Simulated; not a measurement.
# Cs3SnSb (element-swapped structure): how the settings move a single-point run

Question: which choices in the input matter for Cs3SnSb (element-swapped structure)?

Method: reference: DFT PBE, plane waves, PAW, scalar-relativistic, no spin polarisation.

### 1 The system as given

The structure is cubic, space group Pm-3m (No. 221). The conventional cell has a = 6.141 Å, b = 6.141 Å, c = 6.141 Å, α = 90.00°, β = 90.00°, γ = 90.00°. Sb (site symmetry m-3m) has 12 Cs at 4.34 Å as nearest neighbours. Cs (site symmetry 4/mmm) is surrounded by 2 Sn at 3.07 Å. Sn (site symmetry m-3m) has 6 Cs at 3.07 Å as nearest neighbours.

Structure file:

```xyz
5
Lattice="6.1413 0.0000 0.0000 0.0000 6.1413 0.0000 0.0000 0.0000 6.1413" Properties=species:S:1:pos:R:3 pbc="T T T"
Sb    0.0000    0.0000    0.0000
Cs    0.0000    3.0707    3.0707
Cs    3.0707    0.0000    3.0707
Cs    3.0707    3.0707    0.0000
Sn    3.0707    3.0707    3.0707
```

### 2 The reference run

input.yaml

```yaml
crystal:
  lattice:
    - [6.141321, 0.0, 0.0]
    - [0.0, 6.141321, 0.0]
    - [0.0, 0.0, 6.141321]
  atoms:
    - { symbol: Sb, position: [0.0, 0.0, 0.0] }
    - { symbol: Cs, position: [0.0, 0.5, 0.5] }
    - { symbol: Cs, position: [0.5, 0.0, 0.5] }
    - { symbol: Cs, position: [0.5, 0.5, 0.0] }
    - { symbol: Sn, position: [0.5, 0.5, 0.5] }
  symmetry: { tolerance: 0.0003 }
kpoints:
  mp_grid: { grid: [3, 3, 3], shift: [0, 0, 0] }
magnetization:
  spin_polarized: false
scf:
  occupations: { method: fermi_dirac }
hamiltonian:
  pseudopotentials: { kind: paw }
  xc: pbe
basis:
  ecutwfc: 420
output:
  forces: true
  stress: true
  eigenvalues: true
```

Run with:

```sh
$ dft run input.yaml --threads 1 --pin off --max-ram 2560MiB --backend cpu --events-out ev --progress --plain --runs-dir out
```

What it wrote, shortened:

```text
Warning: RAYON_NUM_THREADS=1 ignored (pool sized by the plan → 1); use --threads N
[...]
Pseudopotentials: kind: paw
Pseudopotential: Sb, paw, valence charge 15, recommended cutoff 420 eV (normal), Sb.paw
Pseudopotential: Cs, paw, valence charge 9, recommended cutoff 420 eV (normal), Cs.paw
Pseudopotential: Sn, paw, valence charge 14, recommended cutoff 420 eV (normal), Sn.paw
Functional definition: PBE
[...]
Crystal: 5 atoms, lattice volume = 231.625 Å³
Basis set: ecut = 420 eV, 4553 PW (Γ), exchange–correlation on 90×90×90 points (8 copies of the dense FFT grid, shifted against one another)
Bands: 34, of which v1, the nominal top of the filled ones, is band 28 counted from 1 (27 counted from 0)
Symmetry: 48 space group operations
Space group: Pm-3m (ITA 221), of the structure as read, at distance tolerance 1.8e-3 Å
k-points: 4 of 27
[...]
SCF iter   1: F=—  HF=-29517.918186 eV  |F-HF|=—  |Δ(HF+E_count)|=         —  Δρ=5.13e-3  dr2=4.29e-1  ethr=1.77e-3  ⟨swp⟩=9.5  Hψ=711  notcnv=0
[...]
SCF iter   8: F=-29517.892103 eV  HF=-29517.892103 eV  |F-HF|=3.50e-8  |Δ(HF+E_count)|=   5.34e-8  Δρ=2.90e-6  dr2=5.11e-8  ethr=1.79e-10  ⟨swp⟩=4.8  Hψ=668  notcnv=0
[...]
SCF converged after 8 iterations
Free energy (F): -29517.892103 eV
[...]
E sigma→0 (E₀):  -29517.714609 eV
Entropy (-TS):   -0.354988 eV (-70.998 meV/atom)
Fermi energy:    5.803070 eV
[...]
--- Forces (eV/Å), atoms counted from 1 ---
  atom   1  Sb    -0.00000000    -0.00000000    -0.00000000
  atom   2  Cs     0.00000000     0.00000000    -0.00000000
  atom   3  Cs     0.00000000    -0.00000000    -0.00000000
  atom   4  Cs     0.00000000    -0.00000000     0.00000000
  atom   5  Sn     0.00000000    -0.00000000    -0.00000000
[...]
--- Stress (GPa, compression-positive) ---
        6.467216      -0.000000       0.000000
       -0.000000       6.467216       0.000000
        0.000000       0.000000       6.467216
  P = ⅓ Tr σ = 6.4672 GPa (64.672 kbar)
--- Band table (eV) ---
[...]
```

Run time: 4.4 s. Hardware: 1 thread of Arm Neoverse V1, shared host; peak memory 0.46 GiB.

### 3 Changed: occupations.method gaussian, occupations.width 0.1

input.yaml: that of step 2 with these lines changed.

```diff
@@ -17,3 +17,3 @@
 scf:
-  occupations: { method: fermi_dirac }
+  occupations: { method: gaussian, width: 0.1 }
 hamiltonian:
@@ -27 +27,5 @@
   eigenvalues: true
+  write_density: true
+  write_potential: true
+  elf: true
+  volumetric_format: npy
```

Run with:

```sh
$ dft run input.yaml --threads 1 --pin off --max-ram 2560MiB --backend cpu --events-out ev --progress --plain --runs-dir out
```

What it wrote, shortened:

```text
Warning: RAYON_NUM_THREADS=1 ignored (pool sized by the plan → 1); use --threads N
[...]
[... 5 set-up lines as earlier in the session ...]
[...]
Crystal: 5 atoms, lattice volume = 231.625 Å³
Basis set: ecut = 420 eV, 4553 PW (Γ), exchange–correlation on 90×90×90 points (8 copies of the dense FFT grid, shifted against one another)
Bands: 34, of which v1, the nominal top of the filled ones, is band 28 counted from 1 (27 counted from 0)
[... 2 set-up lines as earlier in the session ...]
k-points: 4 of 27
[...]
SCF iter   1: F=—  HF=-29517.746832 eV  |F-HF|=—  |Δ(HF+E_count)|=         —  Δρ=8.02e-3  dr2=1.08e0  ethr=1.77e-3  ⟨swp⟩=9.5  Hψ=711  notcnv=0
[...]
SCF iter   9: F=-29517.693869 eV  HF=-29517.693869 eV  |F-HF|=6.01e-9  |Δ(HF+E_count)|=   4.14e-8  Δρ=3.14e-6  dr2=7.93e-8  ethr=1.79e-10  ⟨swp⟩=13.0  Hψ=1123  notcnv=0
[...]
SCF converged after 9 iterations
Free energy (F): -29517.693869 eV
[...]
E sigma→0 (E₀):  -29517.633872 eV
Entropy (-TS):   -0.119994 eV (-23.999 meV/atom)
Fermi energy:    5.763759 eV
[...]
--- Forces (eV/Å), atoms counted from 1 ---
  atom   1  Sb    -0.00000000    -0.00000000     0.00000000
  atom   2  Cs     0.00000000     0.00000000    -0.00000000
  atom   3  Cs     0.00000000    -0.00000000    -0.00000000
  atom   4  Cs     0.00000000    -0.00000000     0.00000000
  atom   5  Sn     0.00000000     0.00000000     0.00000000
[...]
--- Stress (GPa, compression-positive) ---
        6.382237       0.000000       0.000000
        0.000000       6.382237       0.000000
        0.000000       0.000000       6.382237
  P = ⅓ Tr σ = 6.3822 GPa (63.822 kbar)
--- Band table (eV) ---
[...]
```

Wall time 5 s (1 thread of Arm Neoverse V1, shared host); peak memory 0.45 GiB.

Changing the smearing moves the energy by +16.1 meV/atom (σ→0 values).

### 4 Variant: pseudopotentials.kind nc

input.yaml: that of step 2 with these lines changed.

```diff
@@ -19,3 +19,3 @@
 hamiltonian:
-  pseudopotentials: { kind: paw }
+  pseudopotentials: { kind: nc }
   xc: pbe
@@ -27 +27,5 @@
   eigenvalues: true
+  write_density: true
+  write_potential: true
+  elf: true
+  volumetric_format: npy
```

Run with:

```sh
$ dft run input.yaml --threads 1 --pin off --max-ram 2560MiB --backend cpu --events-out ev --progress --plain --runs-dir out
```

What it wrote, shortened:

```text
Warning: basis.ecutwfc = 420 eV is below the records' recommended 1088.45545 eV, and the density's cutoff is lower with it unless basis.ecutrho_ratio is high enough to keep the records' density cutoff: compare with a run at a higher cutoff
Warning: RAYON_NUM_THREADS=1 ignored (pool sized by the plan → 1); use --threads N
[...]
Pseudopotentials: kind: nc
Pseudopotential: Sb, nc, valence charge 15, recommended cutoff 1088.45545 eV (normal), Sb.nc.paw
Pseudopotential: Cs, nc, valence charge 9, recommended cutoff 680.284656 eV (normal), Cs.nc.paw
Pseudopotential: Sn, nc, valence charge 14, recommended cutoff 979.609905 eV (normal), Sn.nc.paw
[... 1 set-up line as earlier in the session ...]
[...]
Crystal: 5 atoms, lattice volume = 231.625 Å³
Basis set: ecut = 420 eV, 4553 PW (Γ), exchange–correlation on 90×90×90 points (8 copies of the dense FFT grid, shifted against one another)
Bands: 34, of which v1, the nominal top of the filled ones, is band 28 counted from 1 (27 counted from 0)
[... 2 set-up lines as earlier in the session ...]
k-points: 4 of 27
[...]
SCF iter   1: F=—  HF=-6548.755534 eV  |F-HF|=—  |Δ(HF+E_count)|=         —  Δρ=2.27e-1  dr2=5.70e1  ethr=3.10e-3  ⟨swp⟩=17.0  Hψ=1152  notcnv=0
[...]
SCF iter  11: F=-6524.477193 eV  HF=-6524.477194 eV  |F-HF|=4.83e-8  |Δ(HF+E_count)|=   8.80e-8  Δρ=2.57e-6  dr2=5.82e-8  ethr=1.79e-10  ⟨swp⟩=19.0  Hψ=1585  notcnv=0
[...]
SCF converged after 11 iterations
Free energy (F): -6524.477193 eV
[...]
E sigma→0 (E₀):  -6524.297247 eV
Entropy (-TS):   -0.359893 eV (-71.979 meV/atom)
Fermi energy:    5.867687 eV
[...]
--- Forces (eV/Å), atoms counted from 1 ---
  atom   1  Sb    -0.00000000    -0.00000000     0.00000000
  atom   2  Cs     0.00000000    -0.00000000     0.00000000
  atom   3  Cs    -0.00000000    -0.00000000    -0.00000000
  atom   4  Cs    -0.00000000    -0.00000000     0.00000000
  atom   5  Sn     0.00000000    -0.00000000    -0.00000000
[...]
--- Stress (GPa, compression-positive) ---
        6.461533      -0.000000       0.000000
       -0.000000       6.461533       0.000000
        0.000000       0.000000       6.461533
  P = ⅓ Tr σ = 6.4615 GPa (64.615 kbar)
--- Band table (eV) ---
[...]
```

It took 5.1 s on 1 thread of Arm Neoverse V1, shared host; peak memory 0.34 GiB.

A change of potentials puts the total energy on another scale; pressure, gap, moments and forces, where computed, barely move. The cutoff is far under what these potentials recommend, so these values carry a basis error that can be large.

### 5 Changing settings: pseudopotentials.source jth

input.yaml: that of step 2 with these lines changed.

```diff
@@ -19,3 +19,3 @@
 hamiltonian:
-  pseudopotentials: { kind: paw }
+  pseudopotentials: { kind: paw, source: jth }
   xc: pbe
```

Run with:

```sh
$ dft run input.yaml --threads 1 --pin off --max-ram 2560MiB --backend cpu --events-out ev --progress --plain --runs-dir out
```

What it wrote, shortened:

```text
Warning: basis.ecutwfc = 420 eV is below the records' recommended 6600 eV, and the density's cutoff is lower with it unless basis.ecutrho_ratio is high enough to keep the records' density cutoff: compare with a run at a higher cutoff
Warning: <dir> the checks of this Sb dataset prove no rule for summing its radial tables, as where they were carried onto another mesh than they were made on, and Gregory's rule is taken, under which a leading mesh point left out moves its sums only by what lay on the interval it spanned. [...]
Warning: <dir> the checks of this Cs dataset prove no rule for summing its radial tables, as where they were carried onto another mesh than they were made on, and Gregory's rule is taken, under which a leading mesh point left out moves its sums only by what lay on the interval it spanned. [...]
Warning: <dir> the checks of this Sn dataset prove no rule for summing its radial tables, as where they were carried onto another mesh than they were made on, and Gregory's rule is taken, under which a leading mesh point left out moves its sums only by what lay on the interval it spanned. [...]
Warning: RAYON_NUM_THREADS=1 ignored (pool sized by the plan → 1); use --threads N
[...]
[... 1 set-up line as earlier in the session ...]
Pseudopotential: Sb, paw, valence charge 15, recommended cutoff 1950 eV (normal), Sb.paw
Pseudopotential: Cs, paw, valence charge 9, recommended cutoff 1200 eV (normal), Cs.paw
Pseudopotential: Sn, paw, valence charge 14, recommended cutoff 6600 eV (normal), Sn.paw
[... 1 set-up line as earlier in the session ...]
[...]
Crystal: 5 atoms, lattice volume = 231.625 Å³
Basis set: ecut = 420 eV, 4553 PW (Γ), exchange–correlation on 108×108×108 points (8 copies of the dense FFT grid, shifted against one another)
Bands: 34, of which v1, the nominal top of the filled ones, is band 28 counted from 1 (27 counted from 0)
[... 2 set-up lines as earlier in the session ...]
k-points: 4 of 27
[...]
SCF iter   1: F=—  HF=-29457.102100 eV  |F-HF|=—  |Δ(HF+E_count)|=         —  Δρ=3.61e-2  dr2=1.11e1  ethr=3.10e-3  ⟨swp⟩=6.2  Hψ=762  notcnv=0
[...]
SCF iter  12: F=-29454.860989 eV  HF=-29454.860989 eV  |F-HF|=1.39e-8  |Δ(HF+E_count)|=   1.94e-8  Δρ=1.82e-6  dr2=2.18e-8  ethr=1.79e-10  ⟨swp⟩=6.0  Hψ=551  notcnv=0
[...]
SCF converged after 12 iterations
Free energy (F): -29454.860989 eV
[...]
E sigma→0 (E₀):  -29454.684436 eV
Entropy (-TS):   -0.353107 eV (-70.621 meV/atom)
Fermi energy:    5.804324 eV
[...]
--- Forces (eV/Å), atoms counted from 1 ---
  atom   1  Sb    -0.00000000     0.00000000     0.00000000
  atom   2  Cs     0.00000000    -0.00000000    -0.00000000
  atom   3  Cs     0.00000000    -0.00000000     0.00000000
  atom   4  Cs     0.00000000     0.00000000     0.00000000
  atom   5  Sn     0.00000000    -0.00000000    -0.00000000
[...]
--- Stress (GPa, compression-positive) ---
        6.595778      -0.000000      -0.000000
       -0.000000       6.595778       0.000000
        0.000000       0.000000       6.595778
  P = ⅓ Tr σ = 6.5958 GPa (65.958 kbar)
--- Band table (eV) ---
[...]
```

Wall time 3.6 s (1 thread of Arm Neoverse V1, shared host); peak memory 0.43 GiB.

A change of potentials puts the total energy on another scale; pressure, gap, moments and forces, where computed, barely move. The cutoff is far under what these potentials recommend, so these values carry a basis error that can be large.

### 6 Changed: mp_grid.grid [2, 2, 2], mp_grid.shift [0.5, 0.5, 0.5], accuracy high

input.yaml: that of step 2 with these lines changed.

```diff
@@ -13,3 +13,3 @@
 kpoints:
-  mp_grid: { grid: [3, 3, 3], shift: [0, 0, 0] }
+  mp_grid: { grid: [2, 2, 2], shift: [0.5, 0.5, 0.5] }
 magnetization:
@@ -27 +27,6 @@
   eigenvalues: true
+  write_density: true
+  write_potential: true
+  elf: true
+  volumetric_format: npy
+accuracy: high
```

Run with:

```sh
$ dft run input.yaml --threads 1 --pin off --max-ram 2560MiB --backend cpu --events-out ev --progress --plain --runs-dir out
```

What it wrote, shortened:

```text
Warning: RAYON_NUM_THREADS=1 ignored (pool sized by the plan → 1); use --threads N
[...]
[... 5 set-up lines as earlier in the session ...]
[...]
Crystal: 5 atoms, lattice volume = 231.625 Å³
Basis set: ecut = 420 eV, 4553 PW (Γ), exchange–correlation on 96×96×96 points (8 copies of the dense FFT grid, shifted against one another)
Bands: 34, of which v1, the nominal top of the filled ones, is band 28 counted from 1 (27 counted from 0)
[... 2 set-up lines as earlier in the session ...]
k-points: 1 of 8
[...]
SCF iter   1: F=—  HF=-29516.966989 eV  |F-HF|=—  |Δ(HF+E_count)|=         —  Δρ=1.19e-2  dr2=2.40e0  ethr=1.77e-3  ⟨swp⟩=11.0  Hψ=181  notcnv=0
[...]
SCF iter  13: F=-29516.781223 eV  HF=-29516.781223 eV  |F-HF|=1.46e-11  |Δ(HF+E_count)|=  1.42e-10  Δρ=5.93e-8  dr2=1.50e-11  ethr=1.00e-12  ⟨swp⟩=6.0  Hψ=184  notcnv=0
[...]
SCF converged after 13 iterations
Free energy (F): -29516.781223 eV
[...]
E sigma→0 (E₀):  -29516.579651 eV
Entropy (-TS):   -0.403143 eV (-80.629 meV/atom)
Fermi energy:    5.888920 eV
[...]
--- Forces (eV/Å), atoms counted from 1 ---
  atom   1  Sb    -0.00000000     0.00000000    -0.00000000
  atom   2  Cs     0.00000000     0.00000000     0.00000000
  atom   3  Cs    -0.00000000    -0.00000000     0.00000000
  atom   4  Cs    -0.00000000    -0.00000000     0.00000000
  atom   5  Sn     0.00000000     0.00000000    -0.00000000
[...]
--- Stress (GPa, compression-positive) ---
        7.394859       0.000000       0.000000
        0.000000       7.394859       0.000000
        0.000000       0.000000       7.394859
  P = ⅓ Tr σ = 7.3949 GPa (73.949 kbar)
--- Band table (eV) ---
[...]
```

It took 2.8 s on 1 thread of Arm Neoverse V1, shared host; peak memory 0.41 GiB.

Changing the k-point mesh and accuracy level moves the energy by +222.2 meV/atom, and the pressure goes from 6.5 to 7.4 GPa. The variant is not converged in its settings.

### 7 Side by side

| run | ending | energy change | pressure (GPa) | gap (eV) | force (eV/Å) | cycles | time |
| --- | --- | --- | --- | --- | --- | --- | --- |
| reference | converged | 0 | 6.5 | 0.00 | 0.00 | 8 | 4.4 s |
| 1: occupations.method gaussian, occupations.width 0.1 | converged | +16.1 meV/atom (σ→0) | 6.4 | 0.00 | 0.00 | 9 | 5 s |
| 2: pseudopotentials.kind nc | converged | not comparable | 6.5 | 0.00 | 0.00 | 11 | 5.1 s |
| 3: pseudopotentials.source jth | converged | not comparable | 6.6 | 0.00 | 0.00 | 12 | 3.6 s |
| 4: mp_grid.grid [2, 2, 2], mp_grid.shift [0.5, 0.5, 0.5], accuracy high | converged | +222.2 meV/atom | 7.4 | 0.00 | 0.00 | 13 | 2.8 s |

Times don't compare one to one where runs were asked for different outputs or read a saved state (see the inputs); cycles may leave out searches for a lower state.

Residual by cycle in the longest SCF loop of each run; runs are numbered as in the table. The quantity is the density residual dr2, in eV.

| cycle | reference | run 1 | run 2 | run 3 | run 4 |
| --- | --- | --- | --- | --- | --- |
| 1 | 0.429 | 1.08 | 57 | 11.1 | 2.4 |
| 2 | 0.0239 | 0.128 | 9.71 | 2.67 | 0.599 |
| 3 | 0.00188 | 0.00199 | 2.46 | 1.6 | 0.0368 |
| 4 | 1.1e-4 | 5.5e-4 | 0.275 | 0.036 | 0.251 |
| 5 | 3.4e-6 | 1.4e-4 | 0.0495 | 0.0171 | 0.0021 |
| 6 | 8.8e-7 | 5.6e-5 | 0.00869 | 0.0346 | 1.8e-4 |
| 8 | 5.1e-8 | 4.3e-6 | 1.5e-4 | 0.00839 | 1.1e-5 |
| 9 | - | 7.9e-8 | 4.0e-5 | 4.9e-4 | 4.2e-7 |
| 10 | - | - | 1.0e-6 | 1.6e-5 | 2.1e-8 |
| 11 | - | - | 5.8e-8 | 1.0e-7 | 1.4e-9 |
| 12 | - | - | - | 2.2e-8 | 6.2e-10 |
| 13 | - | - | - | - | 1.5e-11 |

Runs 2 and 3 ran under the cutoff that the potentials recommend, as the log warns, so basis error is mixed into their values, and swamps them where the cutoff is far short.

The reference has limits of its own: its mesh is coarse for a cell with so small a gap or none; the structure is made up and not relaxed.
